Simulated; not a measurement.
# NdS: the cost of one run

Program: an electronic-structure code. Level of theory: DFT PBE+U (U_eff = 6 eV on Nd 4f), scalar-relativistic, plane waves, PAW. These are calculated values, not measurements.

8 further runs of the same task are left out: 5 that didn't finish, 3 set aside as unsound or not needed. Runs told in other sessions of the task aren't counted.

## 1. Starting point

The structure is hexagonal, space group P6_3/mmc (No. 194). Conventional cell: a = 4.201 Å, b = 4.201 Å, c = 5.855 Å, α = 90.00°, β = 90.00°, γ = 120.00°. Nd (site symmetry -3m) has 6 S at 2.83 Å and 2 Nd at 2.93 Å in its first shell of neighbours. S (site symmetry -6m2) has 6 Nd at 2.83 Å in its first shell of neighbours.

Coordinates:

```
Nd S
1.0
     4.20111    0.00000    0.00000
    -2.10055    3.63826    0.00000
     0.00000    0.00000    5.85531
Nd S
2 2
Direct
  0.00000 0.00000 0.00000
  0.00000 0.00000 0.50000
  0.33333 0.66667 0.25000
  0.66667 0.33333 0.75000
```

Starting moments: Nd 3.00 μB.

## 2. Seeding the open shells on a coarse mesh

Input file input.yaml:

```yaml
crystal:
  lattice:
    - [4.2011055973, 0.0, 0.0]
    - [-2.1005527986, 3.6382641712, 0.0]
    - [0.0, 0.0, 5.8553126921]
  atoms:
    - { symbol: Nd, position: [0.0, 0.0, 0.0], spin: 3.0 }
    - { symbol: Nd, position: [0.0, 0.0, 0.5], spin: 3.0 }
    - { symbol: S, position: [0.3333333333, 0.6666666667, 0.25] }
    - { symbol: S, position: [0.6666666667, 0.3333333333, 0.75] }
basis:
  ecutwfc: 420
  ecutrho_ratio: 4
kpoints:
  mp_grid: { grid: [4, 4, 3] }
hamiltonian:
  xc: pbe
  hubbard: { sites: [{ species: Nd, l: f, u_eff: 6.0 }] }
scf:
  occupations: { method: gaussian, width: 0.05 }
output:
  forces: true
  stress: true
  eigenvalues: true
  populations: true
  hubbard: { sites: [{ species: Nd, l: f }] }
magnetization:
  spin_polarized: true
```

Launch:

```sh
$ dft run input.yaml --threads 2 --pin off --max-ram 2662MiB --backend cpu --events-out ev --progress --plain --runs-dir out
```

What time and memory should one allow on 2 threads of Arm Neoverse V2, shared host?

About 12 s, with a peak of 0.4 GiB.
